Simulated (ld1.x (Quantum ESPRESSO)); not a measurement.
# Manganese: generating and testing a PAW potential

Task: generate the file, and judge it by its errors in other configurations, its logarithmic derivatives, its ghosts and its cutoff.

Method: ld1.x (Quantum ESPRESSO) 7.5, PBE, scalar-relativistic.

### Step 1. The atom and the settings

The settings as typed:

- element: manganese (Mn, Z = 25)
- type: PAW
- frozen core: [Ne]
- valence charge: 15
- reference configuration: 3s2 3p6 3d5 4s2 4p0
- partial waves: 3s (bound): rcut 1.20, rcutus 1.40 bohr; 4s (bound): rcut 1.20, rcutus 1.40 bohr; 3p (bound): rcut 1.45, rcutus 1.75 bohr; 4p (bound, empty): rcut 1.45, rcutus 1.75 bohr; 3d (bound): rcut 1.05, rcutus 1.30 bohr; 3d channel at 0.65 Ry: rcut 1.05, rcutus 1.30 bohr
- local potential: all-electron potential smoothed inside 1.50 bohr (lloc = -2)
- core correction: Bessel-smoothed model core inside 0.65 bohr
- augmentation charge: BESSEL, radius 0.80 bohr

The nodes and maxima of the atom's own shells, from an earlier all-electron run, set the scale for the radii.

All-electron outer shells of the reference configuration (PBE, scalar-relativistic, ld1.x):

```tsv
shell	level (eV)	outermost node (bohr)	outermost maximum (bohr)
2s	-743.95	0.08	0.23
2p	-630.19	–	0.19
3s	-85.88	0.34	0.74
3p	-54.59	0.31	0.75
3d	-6.77	–	0.76
4s	-5.11	1.05	2.51
4p	-1.37	1.16	3.43
```

### Step 2. Generation

File Mn.in:

```
 &input
   title='Mn', zed=25., rel=1, dft='PBE', iswitch=3,
   config='[Ar] 3d5 4s2 4p0',
   nld=3, rlderiv=1.90, eminld=-8.0, emaxld=5.0, deld=0.04
 /
 &inputp
   pseudotype=3, lpaw=.true., tm=.true., lloc=-2, rcloc=1.50,
   nlcc=.true., new_core_ps=.true., rcore=0.65,
   which_augfun='BESSEL', rmatch_augfun=0.80,
   file_pseudopw='Mn.UPF', file_wfcaegen='ae.wfc', file_wfcncgen='nc.wfc', file_beta='beta', file_chi='chi', file_wfcusgen='us.wfc'
 /
6
3S  1  0   2.00   0.00  1.20  1.40  0.0
4S  2  0   2.00   0.00  1.20  1.40  0.0
3P  2  1   6.00   0.00  1.45  1.75  0.0
4P  3  1   0.00   0.00  1.45  1.75  0.0
3D  3  2   5.00   0.00  1.05  1.30  0.0
3D  3  2   0.00   0.65  1.05  1.30  0.0
 &test
   configts(1)='3s2 3p6 3d5 4s2 4p0'
 /
```

Command:

```sh
$ ld1.x < Mn.in > Mn.out
```

Output in Mn.out (without the banner and most projector matrices):

```text
     Program LD1 v.7.5
     --------------------------- All-electron run ----------------------------

     Mn
     scalar relativistic calculation

     atomic number is 25.00
     dft =PBE   lsd =0 sic =0 latt =0  beta=0.20 tr2=1.0E-14
     Exchange-correlation= PBE
                           (   1   4   3   4   0   0   0)
     mesh =1187 r(mesh) = 100.09544 a.u. xmin = -7.00 dx = 0.01250
     1 Ry =  13.60569312 eV, c = 137.03599908

     n l     nl                  e(Ry)          e(Ha)          e(eV)
     1 0     1S 1( 2.00)      -472.5632      -236.2816     -6429.5493
     2 0     2S 1( 2.00)       -54.6792       -27.3396      -743.9485
     2 1     2P 1( 6.00)       -46.3180       -23.1590      -630.1890
     3 0     3S 1( 2.00)        -6.3120        -3.1560       -85.8792
     3 1     3P 1( 6.00)        -4.0125        -2.0063       -54.5931
     3 2     3D 1( 5.00)        -0.4977        -0.2488        -6.7709
     4 0     4S 1( 2.00)        -0.3753        -0.1877        -5.1069
     4 1     4P 1( 0.00)        -0.1007        -0.0504        -1.3704

     final scf error:  4.0E-15 reached in  30 iterations

     Etot =   -2316.594182 Ry,   -1158.297091 Ha,  -31518.869530 eV

     Ekin =    2342.158424 Ry,    1171.079212 Ha,   31866.688766 eV
     Encl =   -5530.002709 Ry,   -2765.001355 Ha,  -75239.519833 eV
     Eh   =     975.096519 Ry,     487.548260 Ha,   13266.864008 eV
     Exc  =    -103.846416 Ry,     -51.923208 Ha,   -1412.902472 eV

     normalization and overlap integrals

     s(1S/1S) =  1.000000  <r> =   0.0609  <r2> =    0.0050  r(max) =   0.0400
     s(2S/2S) =  1.000000  <r> =   0.2794  <r2> =    0.0922  r(max) =   0.2331
     s(2P/2P) =  1.000000  <r> =   0.2471  <r2> =    0.0751  r(max) =   0.1885
     s(3S/3S) =  1.000000  <r> =   0.8515  <r2> =    0.8370  r(max) =   0.7361
     s(3P/3P) =  1.000000  <r> =   0.9042  <r2> =    0.9647  r(max) =   0.7547
     s(3D/3D) =  1.000000  <r> =   1.2233  <r2> =    2.0288  r(max) =   0.7642
     s(4S/4S) =  1.000000  <r> =   3.0940  <r2> =   11.1372  r(max) =   2.5058
     s(4P/4P) =  1.000000  <r> =   4.5354  <r2> =   24.7127  r(max) =   3.4251

     ------------------------ End of All-electron run ------------------------

     --------------------- Generating PAW atomic setup --------------------

      Generating local potential from pseudized AE potential:
      Matching radius rcloc =   1.5000
      Enforcing V''(0)=0 (lloc=-2)

      Local pseudo, rcloc= 1.501 Estimated cut-off energy=    14.16 Ry

      Computing core charge for nlcc:

       r > 0.66 : true rho core
      Core charge pseudized with two Bessel functions
      Integrated core pseudo-charge :   1.93
      Wfc-us  3S rcutus= 1.393  Estimated cut-off energy=    27.84 Ry
      Wfc-us  4S rcutus= 1.393  Estimated cut-off energy=    56.65 Ry
      Wfc-us  3P rcutus= 1.744  Estimated cut-off energy=    28.39 Ry
      Wfc-us  4P rcutus= 1.744  Estimated cut-off energy=    53.87 Ry
      Wfc-us  3D rcutus= 1.292  Estimated cut-off energy=    68.59 Ry
      Wfc-us  3D rcutus= 1.292  Estimated cut-off energy=    75.96 Ry

     Required augmentation: BESSEL   radius:    0.800000
     Suggested rho cutoff for augmentation: 153.82 Ry

     Estimated PAW energy = -285.836980 Ryd

     The PAW screened D coefficients
    -2.28758    -0.20712     0.00000     0.00000     0.00000     0.00000
    -0.20712    -0.27146     0.00000     0.00000     0.00000     0.00000
     0.00000     0.00000    -3.84381    -0.53164     0.00000     0.00000
     0.00000     0.00000    -0.53164    -0.89847     0.00000     0.00000
     0.00000     0.00000     0.00000     0.00000    -2.89619    -1.82174
     0.00000     0.00000     0.00000     0.00000    -1.82174    -1.13526

     The PAW descreened D coefficients (US)
    -3.23025    -1.59496     0.00000     0.00000     0.00000     0.00000
    -1.59496    -1.01411     0.00000     0.00000     0.00000     0.00000
     0.00000     0.00000     3.64133    -1.90659     0.00000     0.00000
     0.00000     0.00000    -1.90659    -2.37223     0.00000     0.00000
     0.00000     0.00000     0.00000     0.00000     0.13436     0.31756
     0.00000     0.00000     0.00000     0.00000     0.31756     0.37240

     ------------------- End of pseudopotential generation -------------------

     [... the all-electron block is printed once more ...]


     Computing logarithmic derivative in   1.89154
     Computing logarithmic derivative in   1.89154
     Computing the partial wave expansion
     R is outside the sphere for l=    0 j= 0.00
     R is outside the sphere for l=    0 j= 0.00
     R is outside the sphere for l=    1 j= 0.00
     R is outside the sphere for l=    1 j= 0.00
     R is outside the sphere for l=    2 j= 0.00
     R is outside the sphere for l=    2 j= 0.00

     ---------------------- Testing the pseudopotential ----------------------

     Mn
     scalar relativistic calculation

     atomic number is 25.00   valence charge is 15.00
     dft = SLA  PW   PBX  PBC   lsd =0 sic =0 latt =0  beta=0.20 tr2=1.0E-14
     mesh =1187 r(mesh) = 100.09544 xmin = -7.00 dx = 0.01250

     n l     nl             e AE (Ry)        e PS (Ry)    De AE-PS (Ry)
     1 0     3S   1( 2.00)       -6.31200       -6.31197       -0.00004
     2 1     3P   1( 6.00)       -4.01252       -4.01245       -0.00006
     3 2     3D   1( 5.00)       -0.49765       -0.49762       -0.00004
     2 0     4S   1( 2.00)       -0.37535       -0.37535       -0.00000
     3 1     4P   1( 0.00)       -0.10072       -0.10073        0.00000

     eps = 2.4E-15  iter =  6

     Etot =   -2316.594182 Ry,   -1158.297091 Ha,  -31518.869530 eV
     Etotps =  -285.836893 Ry,    -142.918447 Ha,   -3889.009052 eV

     Ekin =     237.588047 Ry,     118.794024 Ha,    3232.550058 eV
     Encl =    -594.689801 Ry,    -297.344900 Ha,   -8091.166935 eV
     Ehrt =     175.111449 Ry,      87.555724 Ha,    2382.512631 eV
     Ecxc =    -103.846588 Ry,     -51.923294 Ha,   -1412.904806 eV
     (Ecc =      -4.807902 Ry,      -2.403951 Ha,     -65.414838 eV)

     ---------------------- End of pseudopotential test ----------------------
```

Run time: 1.3 s. Hardware: 1 thread of Neoverse-V1, shared host. This counts the later configuration tests of the new file too.

All-electron and pseudo partial waves u(r) = r·R(r), from the program's wave files:

```tsv
r (bohr)	4p AE	4p PS
0.088	-0.0802	0.0207
0.175	-0.0975	0.0786
0.262	-0.0395	0.1643
0.350	0.0407	0.2654
0.438	0.1094	0.3645
0.525	0.1541	0.4453
0.612	0.1744	0.4969
0.700	0.1736	0.5121
0.788	0.1564	0.4886
0.875	0.1282	0.4314
0.962	0.0927	0.3489
1.050	0.0525	0.2509
1.138	0.0104	0.1496
1.225	-0.0316	0.0559
1.312	-0.0729	-0.0254
1.400	-0.1131	-0.0922
1.487	-0.1510	-0.1443
1.575	-0.1872	-0.1860
1.662	-0.2206	-0.2205
1.750	-0.2520	-0.2520
1.838	-0.2810	-0.2810
1.925	-0.3073	-0.3073
2.012	-0.3315	-0.3315
2.100	-0.3537	-0.3537
2.188	-0.3739	-0.3739
2.275	-0.3919	-0.3919
```

### Step 3. Transferability test

File Mn.test.in:

```
 &input
   title='Mn', zed=25., rel=1, dft='PBE', iswitch=2,
   config='[Ar] 3d5 4s2 4p0'
 /
 &test
   file_pseudo='Mn.UPF', nconf=8,
   configts(1)='3s2 3p6 3d5 4s2 4p0',
   configts(2)='3s2 3p6 3d5 4s1 4p0',
   configts(3)='3s2 3p6 3d5 4s0 4p0',
   configts(4)='3s2 3p6 3d4 4s0 4p0',
   configts(5)='3s2 3p6 3d4 4s2 4p0',
   configts(6)='3s2 3p5 3d5 4s2 4p0',
   configts(7)='3s2 3p6 3d5 4s0 4p2',
   configts(8)='3s2 3p6 3d5 4s0 4p1'
 /
```

Command:

```sh
$ ld1.x < Mn.test.in > Mn.test.out
```

Mn.test.out, the pseudopotential blocks:

```text
     ---------------------- Testing the pseudopotential ----------------------

     Mn
     scalar relativistic calculation

     atomic number is 25.00   valence charge is 15.00
     dft =SLA  PW   PBX  PBC   lsd =0 sic =0 latt =0  beta=0.20 tr2=1.0E-14
     mesh =1187 r(mesh) = 100.09544 xmin = -7.00 dx = 0.01250

     n l     nl             e AE (Ry)        e PS (Ry)    De AE-PS (Ry)
     1 0     3S   1( 2.00)       -6.31200       -6.31197       -0.00004
     2 1     3P   1( 6.00)       -4.01252       -4.01245       -0.00006
     3 2     3D   1( 5.00)       -0.49765       -0.49762       -0.00004
     2 0     4S   1( 2.00)       -0.37535       -0.37535       -0.00000
     3 1     4P   1( 0.00)       -0.10072       -0.10073        0.00000

     eps = 2.4E-15  iter =  6

     Etot =   -2316.594182 Ry,   -1158.297091 Ha,  -31518.869530 eV
     Etotps =  -285.836893 Ry,    -142.918447 Ha,   -3889.009052 eV

     Ekin =     237.588047 Ry,     118.794024 Ha,    3232.550058 eV
     Encl =    -594.689801 Ry,    -297.344900 Ha,   -8091.166935 eV
     Ehrt =     175.111449 Ry,      87.555724 Ha,    2382.512631 eV
     Ecxc =    -103.846588 Ry,     -51.923294 Ha,   -1412.904806 eV
     (Ecc =      -4.807902 Ry,      -2.403951 Ha,     -65.414838 eV)

     ---------------------- End of pseudopotential test ----------------------

     ---------------------- Testing the pseudopotential ----------------------

     Mn
     [...]
     n l     nl             e AE (Ry)        e PS (Ry)    De AE-PS (Ry)
     1 0     3S   1( 2.00)       -6.91644       -6.91647        0.00003
     2 1     3P   1( 6.00)       -4.61791       -4.61816        0.00025
     3 2     3D   1( 5.00)       -1.09569       -1.09575        0.00005
     2 0     4S   1( 1.00)       -0.87298       -0.87294       -0.00004
     3 1     4P   1( 0.00)       -0.52869       -0.52858       -0.00011

     eps = 5.3E-17  iter = 13

     Etot =   -2315.975618 Ry,   -1157.987809 Ha,  -31510.453542 eV
     Etotps =  -285.218288 Ry,    -142.609144 Ha,   -3880.592498 eV
     dEtot_ae =       0.618564 Ry
     dEtot_ps =       0.618605 Ry,   Delta E=      -0.000042 Ry

     [...]
     ---------------------- End of pseudopotential test ----------------------

     ---------------------- Testing the pseudopotential ----------------------

     Mn
     [...]
     n l     nl             e AE (Ry)        e PS (Ry)    De AE-PS (Ry)
     1 0     3S   1( 2.00)       -7.62193       -7.62208        0.00015
     2 1     3P   1( 6.00)       -5.32345       -5.32411        0.00065
     3 2     3D   1( 5.00)       -1.78734       -1.78752        0.00018
     2 0     4S   1( 0.00)       -1.42860       -1.42850       -0.00010
     3 1     4P   1( 0.00)       -1.02115       -1.02073       -0.00041

     eps = 7.6E-15  iter = 11

     Etot =   -2314.829120 Ry,   -1157.414560 Ha,  -31494.854637 eV
     Etotps =  -284.071761 Ry,    -142.035881 Ha,   -3864.993207 eV
     dEtot_ae =       1.765062 Ry
     dEtot_ps =       1.765132 Ry,   Delta E=      -0.000070 Ry

     [...]
     ---------------------- End of pseudopotential test ----------------------
```

5 tests gave no usable energy difference (3s2 3p6 3d4 4s0 4p0; 3s2 3p6 3d4 4s2 4p0; 3s2 3p5 3d5 4s2 4p0; 3s2 3p6 3d5 4s0 4p2; others); the test run stopped with "negative rho".

Excitation and ionisation energies from 3s2 3p6 3d5 4s2 4p0, with the error of the potential.

| valence configuration | charge | ΔE all-electron (eV) | error AE − PS (meV) |
| --- | --- | --- | --- |
| 3s2 3p6 3d5 4s1 4p0 | +1 | 8.416 | -0.6 |
| 3s2 3p6 3d5 4s0 4p0 | +2 | 24.015 | -1.0 |

### Step 4. Scattering by logarithmic derivatives

Taken from the files of the generation run. The phase is arctan(r·u′/u) with u = r·R, unwrapped, with energies in Ry. A pole is an energy at which the radial function vanishes at the test radius. The pseudo phase is shifted by a multiple of π to meet the all-electron one at the reference energy. Levels narrower than the energy grid can be missing from the poles. The last column is the largest difference on the grid between −1 and +1 Ry.

| channel | radius (bohr) | reference (Ry) | poles AE | poles PS | window around the reference with phases within 0.05 rad (Ry) | largest difference near zero (rad) |
| --- | --- | --- | --- | --- | --- | --- |
| s | 1.89 | -0.38 | -6.16 | -6.16 | the whole range | 0.001 |
| p | 1.89 | -0.10 | -3.76 | -3.76 | the whole range | 0.001 |
| d | 1.89 | -0.50 | 0.11 | 0.11 | the whole range | 0.000 |

Phases (rad) along the scan:

```tsv
E (Ry)	s AE	s PS	d AE	d PS
-8.00	1.335	1.335	1.385	1.385
-7.52	1.310	1.310	1.379	1.379
-7.04	1.255	1.255	1.373	1.373
-6.56	0.855	0.855	1.365	1.365
-6.08	-1.623	-1.623	1.357	1.357
-5.60	-1.732	-1.732	1.348	1.348
-5.12	-1.772	-1.772	1.337	1.337
-4.64	-1.798	-1.799	1.325	1.325
-4.16	-1.822	-1.822	1.310	1.310
-3.68	-1.847	-1.847	1.291	1.291
-3.20	-1.874	-1.874	1.268	1.268
-2.72	-1.906	-1.906	1.236	1.236
-2.24	-1.945	-1.945	1.188	1.188
-1.76	-1.996	-1.996	1.107	1.107
-1.28	-2.065	-2.065	0.920	0.920
-0.80	-2.165	-2.165	0.132	0.132
-0.32	-2.319	-2.319	-1.265	-1.265
0.16	-2.574	-2.574	-1.590	-1.590
0.64	-2.991	-2.992	-1.718	-1.718
1.12	-3.517	-3.518	-1.802	-1.802
1.60	-3.935	-3.937	-1.881	-1.881
2.08	-4.191	-4.193	-1.970	-1.970
2.56	-4.346	-4.348	-2.090	-2.090
3.04	-4.446	-4.448	-2.279	-2.279
3.52	-4.516	-4.518	-2.609	-2.608
4.00	-4.567	-4.569	-3.160	-3.157
4.48	-4.607	-4.609	-3.739	-3.735
4.96	-4.639	-4.642	-4.100	-4.097
```

### Step 5. Plane-wave convergence, by spherical Bessel functions

This step uses the generator's waves and projectors in a separate script. Basis: spherical Bessel functions vanishing at 20 bohr, q² up to the cutoff; potential fixed at the reference.

All-electron valence levels (Ry): 3s -6.3120, 4s -0.3754, 3p -4.0125, 4p -0.1007, 3d -0.4976. The lowest levels of each channel (Ry) by cutoff; the last column sums, over occupied levels, occupation times the distance from the level at 400 Ry. A positive value at high cutoff is not a bound level.

```tsv
cutoff (Ry)	s #1	s #2	p #1	p #2	d #1	f #1	Σ f·Δε (mRy)
8	-5.7754	-0.2857	-3.5641	-0.0474	0.0532	0.1098	6697.7
15	-6.2163	-0.3335	-3.9679	-0.0631	0.0511	0.1098	3286.8
25	-6.3060	-0.3572	-4.0108	-0.0732	0.0039	0.1098	2566.5
40	-6.3115	-0.3732	-4.0122	-0.0974	-0.4153	0.1098	419.3
50	-6.3118	-0.3751	-4.0125	-0.1001	-0.4858	0.1098	60.9
60	-6.3120	-0.3753	-4.0125	-0.1003	-0.4960	0.1098	9.3
70	-6.3120	-0.3753	-4.0125	-0.1006	-0.4968	0.1098	4.7
100	-6.3120	-0.3754	-4.0125	-0.1007	-0.4975	0.1098	1.1
110	-6.3120	-0.3754	-4.0125	-0.1007	-0.4976	0.1098	0.6
140	-6.3120	-0.3754	-4.0125	-0.1007	-0.4976	0.1098	0.4
400	-6.3120	-0.3754	-4.0125	-0.1007	-0.4977	0.1098	0.0
```

The sum stays within 10 mRy from 60 Ry and within 1 mRy from 110 Ry. The sum leaves out empty levels, which can need more. Ghost test: no level below the all-electron spectrum of its channel (s, p, d, f tested).

### Step 6. Summary of results

| quantity | value |
| --- | --- |
| cutoffs for 10 and 1 mRy, occupied levels | 60 Ry and 110 Ry |
| bound ghosts | none found |
| largest test error (AE − PS) | -1.0 meV, for 3s2 3p6 3d5 4s0 4p0 (5 tests unsolved) |
| largest phase difference near zero energy, channels read | 0.001 rad |
| lowest eigenvalue of the overlap (Bessel basis) | 0.086 (p) |

By total energies transferability is very good where solved: the largest error is 1.0 meV on 24.0 eV, for 3s2 3p6 3d5 4s0 4p0. The test run broke off, so later configurations gave nothing; the verdict rests on few tests. The potential is of middling hardness: the looser tolerance needs 60 Ry. The slowest occupied level is 3d: taken alone it needs 70 Ry to come within 1 mRy, against 45 Ry for 4s. It is free of bound ghosts as far as tested. Near zero energy the phases of the channels with partial waves agree within 0.001 rad. All of this concerns the isolated atom, not yet a solid.
